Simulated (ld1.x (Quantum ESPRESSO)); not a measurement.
# A PAW potential for arsenic, from input to tests

Aim: build the potential from the settings below, then test how well it stands in for the atom: other configurations, scattering, ghost states and the plane-wave cutoff that it needs.

Method: ld1.x (Quantum ESPRESSO) 7.5, LDA (PW92), scalar-relativistic.

### 1 The design

Typed settings, in words:

```
element                 : arsenic (As, Z = 33)
type                    : PAW
frozen core             : [Ne]
valence charge          : 23
reference configuration : 3s2 3p6 3d10 4s2 4p3
partial waves           : 3s (bound): rcut 0.95, rcutus 1.10 bohr; 4s (bound): rcut 0.95, rcutus 1.10 bohr; 3p (bound): rcut 0.90, rcutus 1.25 bohr; 4p (bound): rcut 0.90, rcutus 1.25 bohr; 3d (bound): rcut 0.95, rcutus 1.10 bohr; 3d channel at -1.85 Ry: rcut 0.95, rcutus 1.10 bohr
local potential         : all-electron potential smoothed inside 0.85 bohr (lloc = -1)
core correction         : Bessel-smoothed model core, default radius (core density twice the valence density)
augmentation charge     : BESSEL, radius 0.95 bohr
```

The outer shells as boxes (Hund's rule for the drawing; the calculation is spin-unpolarised):

```
[Ne] core
3s [↑↓]
3p [↑↓][↑↓][↑↓]
3d [↑↓][↑↓][↑↓][↑↓][↑↓]
4s [↑↓]
4p [↑ ][↑ ][↑ ]
```

The nodes and maxima of the atom's own shells, from an earlier all-electron run, set the scale for the radii.

All-electron outer shells of the reference configuration (LDA (PW92), scalar-relativistic, ld1.x):

```
shell  level (eV)  outermost node (bohr)  outermost maximum (bohr)
   2s    -1484.34                   0.06                      0.17
   2p    -1302.97                      –                      0.14
   3s     -189.50                   0.25                      0.52
   3p     -133.42                   0.22                      0.52
   3d      -40.90                      –                      0.47
   4s      -14.70                   0.73                      1.61
   4p       -5.34                   0.78                      1.97
```

### 2 Generation

Contents of As.in:

```
 &input
   title='As', zed=33., rel=1, dft='PW', iswitch=3,
   config='[Ar] 3d10 4s2 4p3',
   nld=3, rlderiv=1.35, eminld=-16.0, emaxld=5.0, deld=0.04
 /
 &inputp
   pseudotype=3, lpaw=.true., tm=.true., lloc=-1, rcloc=0.85,
   nlcc=.true., new_core_ps=.true.,
   which_augfun='BESSEL', rmatch_augfun=0.95,
   file_pseudopw='As.UPF', file_wfcaegen='ae.wfc', file_wfcncgen='nc.wfc', file_beta='beta', file_chi='chi', file_wfcusgen='us.wfc'
 /
6
3S  1  0   2.00   0.00  0.95  1.10  0.0
4S  2  0   2.00   0.00  0.95  1.10  0.0
3P  2  1   6.00   0.00  0.90  1.25  0.0
4P  3  1   3.00   0.00  0.90  1.25  0.0
3D  3  2  10.00   0.00  0.95  1.10  0.0
3D  3  2   0.00  -1.85  0.95  1.10  0.0
 &test
   configts(1)='3s2 3p6 3d10 4s2 4p3'
 /
```

Command:

```sh
$ ld1.x < As.in > As.out
```

The output, As.out (without the banner and most projector matrices):

```text
     Program LD1 v.7.5
     --------------------------- All-electron run ----------------------------

     As
     scalar relativistic calculation

     atomic number is 33.00
     dft =PW   lsd =0 sic =0 latt =0  beta=0.20 tr2=1.0E-14
     Exchange-correlation= PW
                           (   1   4   0   0   0   0   0)
     mesh =1209 r(mesh) =  99.83237 a.u. xmin = -7.00 dx = 0.01250
     1 Ry =  13.60569312 eV, c = 137.03599908

     n l     nl                  e(Ry)          e(Ha)          e(eV)
     1 0     1S 1( 2.00)      -859.8444      -429.9222    -11698.7787
     2 0     2S 1( 2.00)      -109.0968       -54.5484     -1484.3377
     2 1     2P 1( 6.00)       -95.7668       -47.8834     -1302.9739
     3 0     3S 1( 2.00)       -13.9280        -6.9640      -189.5007
     3 1     3P 1( 6.00)        -9.8059        -4.9030      -133.4164
     3 2     3D 1(10.00)        -3.0059        -1.5029       -40.8973
     4 0     4S 1( 2.00)        -1.0804        -0.5402       -14.6997
     4 1     4P 1( 3.00)        -0.3926        -0.1963        -5.3417

     final scf error:  8.4E-15 reached in  28 iterations

     Etot =   -4515.506591 Ry,   -2257.753296 Ha,  -61436.596975 eV

     Ekin =    4600.761606 Ry,    2300.380803 Ha,   62596.550547 eV
     Encl =  -10890.465800 Ry,   -5445.232900 Ha, -148172.335639 eV
     Eh   =    1935.208010 Ry,     967.604005 Ha,   26329.846312 eV
     Exc  =    -161.010408 Ry,     -80.505204 Ha,   -2190.658194 eV

     normalization and overlap integrals

     s(1S/1S) =  1.000000  <r> =   0.0456  <r2> =    0.0028  r(max) =   0.0299
     s(2S/2S) =  1.000000  <r> =   0.2031  <r2> =    0.0486  r(max) =   0.1701
     s(2P/2P) =  1.000000  <r> =   0.1774  <r2> =    0.0385  r(max) =   0.1358
     s(3S/3S) =  1.000000  <r> =   0.5995  <r2> =    0.4144  r(max) =   0.5239
     s(3P/3P) =  1.000000  <r> =   0.6180  <r2> =    0.4492  r(max) =   0.5239
     s(3D/3D) =  1.000000  <r> =   0.6789  <r2> =    0.5836  r(max) =   0.4740
     s(4S/4S) =  1.000000  <r> =   1.9312  <r2> =    4.3044  r(max) =   1.6136
     s(4P/4P) =  1.000000  <r> =   2.5450  <r2> =    7.6987  r(max) =   1.9709

     ------------------------ End of All-electron run ------------------------

     --------------------- Generating PAW atomic setup --------------------

      Generating local potential from pseudized AE potential:
      Matching radius rcloc =   0.8500

      Local pseudo, rcloc= 0.842 Estimated cut-off energy=    34.51 Ry

      Computing core charge for nlcc:

       r > 0.27 : true rho core
      Core charge pseudized with two Bessel functions
      Integrated core pseudo-charge :   7.91
      Wfc-us  3S rcutus= 1.109  Estimated cut-off energy=    45.34 Ry
      Wfc-us  4S rcutus= 1.109  Estimated cut-off energy=    93.87 Ry
      Wfc-us  3P rcutus= 1.257  Estimated cut-off energy=    55.38 Ry
      Wfc-us  4P rcutus= 1.257  Estimated cut-off energy=    42.65 Ry
      Wfc-us  3D rcutus= 1.109  Estimated cut-off energy=    96.08 Ry
      Wfc-us  3D rcutus= 1.109  Estimated cut-off energy=   115.30 Ry

     Required augmentation: BESSEL   radius:    0.950000
     Suggested rho cutoff for augmentation: 108.96 Ry

     Estimated PAW energy = -765.050536 Ryd

     The PAW screened D coefficients
     8.54696    10.66068     0.00000     0.00000     0.00000     0.00000
    10.66068     6.80848     0.00000     0.00000     0.00000     0.00000
     0.00000     0.00000    -6.47715    -1.05443     0.00000     0.00000
     0.00000     0.00000    -1.05443     0.15072     0.00000     0.00000
     0.00000     0.00000     0.00000     0.00000    -3.75672    -1.96637
     0.00000     0.00000     0.00000     0.00000    -1.96637    -1.02553

     The PAW descreened D coefficients (US)
     7.61638     2.34730     0.00000     0.00000     0.00000     0.00000
     2.34730    -0.19007     0.00000     0.00000     0.00000     0.00000
     0.00000     0.00000    10.48455     3.29553     0.00000     0.00000
     0.00000     0.00000     3.29553     0.69726     0.00000     0.00000
     0.00000     0.00000     0.00000     0.00000    10.14954     5.89852
     0.00000     0.00000     0.00000     0.00000     5.89852     3.43149

     ------------------- End of pseudopotential generation -------------------

     [... the all-electron block is printed once more ...]


     Computing logarithmic derivative in   1.34617
     Computing logarithmic derivative in   1.34617
     Computing the partial wave expansion
     R is outside the sphere for l=    0 j= 0.00
     R is outside the sphere for l=    0 j= 0.00
     R is outside the sphere for l=    1 j= 0.00
     R is outside the sphere for l=    1 j= 0.00
     R is outside the sphere for l=    2 j= 0.00
     R is outside the sphere for l=    2 j= 0.00

     ---------------------- Testing the pseudopotential ----------------------

     As
     scalar relativistic calculation

     atomic number is 33.00   valence charge is 23.00
     dft = SLA  PW   NOGX NOGC   lsd =0 sic =0 latt =0  beta=0.20 tr2=1.0E-14
     mesh =1209 r(mesh) =  99.83237 xmin = -7.00 dx = 0.01250

     n l     nl             e AE (Ry)        e PS (Ry)    De AE-PS (Ry)
     1 0     3S   1( 2.00)      -13.92804      -13.92776       -0.00029
     2 1     3P   1( 6.00)       -9.80593       -9.80562       -0.00031
     3 2     3D   1(10.00)       -3.00590       -3.00562       -0.00027
     2 0     4S   1( 2.00)       -1.08040       -1.08038       -0.00002
     3 1     4P   1( 3.00)       -0.39261       -0.39258       -0.00003

     eps = 1.9E-16  iter =  8

     Etot =   -4515.506591 Ry,   -2257.753296 Ha,  -61436.596975 eV
     Etotps =  -765.050057 Ry,    -382.525028 Ha,  -10409.036296 eV

     Ekin =     729.598313 Ry,     364.799156 Ha,    9926.690744 eV
     Encl =   -1894.192880 Ry,    -947.096440 Ha,  -25771.807035 eV
     Ehrt =     560.555633 Ry,     280.277816 Ha,    7626.747918 eV
     Ecxc =    -161.011123 Ry,     -80.505561 Ha,   -2190.667924 eV
     (Ecc =     -54.394056 Ry,     -27.197028 Ha,    -740.068830 eV)

     ---------------------- End of pseudopotential test ----------------------
```

Wall time 2.5 s (1 thread of Intel Xeon 6975P-C, shared host). (Generation and the later configuration tests together.)

All-electron and pseudo partial waves u(r) = r·R(r), from the program's wave files:

```csv
r (bohr),3d AE,3d PS,4p AE,4p PS
0.062,0.0655,0.0021,0.1322,-0.0012
0.125,0.2961,0.0167,0.1638,-0.0045
0.188,0.5861,0.0540,0.0621,-0.0094
0.250,0.8401,0.1185,-0.0739,-0.0147
0.312,1.0264,0.2107,-0.1878,-0.0192
0.375,1.1421,0.3275,-0.2591,-0.0216
0.438,1.1943,0.4572,-0.2847,-0.0202
0.500,1.1986,0.5849,-0.2729,-0.0138
0.562,1.1705,0.6994,-0.2341,-0.0014
0.625,1.1202,0.7908,-0.1763,0.0182
0.688,1.0568,0.8490,-0.1072,0.0452
0.750,0.9878,0.8712,-0.0339,0.0789
0.812,0.9162,0.8609,0.0409,0.1189
0.875,0.8436,0.8236,0.1156,0.1651
0.938,0.7731,0.7686,0.1870,0.2155
1.000,0.7069,0.7067,0.2529,0.2674
1.062,0.6445,0.6445,0.3137,0.3198
1.125,0.5852,0.5852,0.3701,0.3718
1.188,0.5303,0.5303,0.4207,0.4209
1.250,0.4806,0.4806,0.4650,0.4650
1.312,0.4349,0.4349,0.5041,0.5041
1.375,0.3925,0.3925,0.5386,0.5386
1.438,0.3539,0.3539,0.5682,0.5682
1.500,0.3193,0.3193,0.5929,0.5929
1.562,0.2880,0.2880,0.6134,0.6134
1.625,0.2591,0.2591,0.6304,0.6304
```

(Continued in part 2 of 2.)
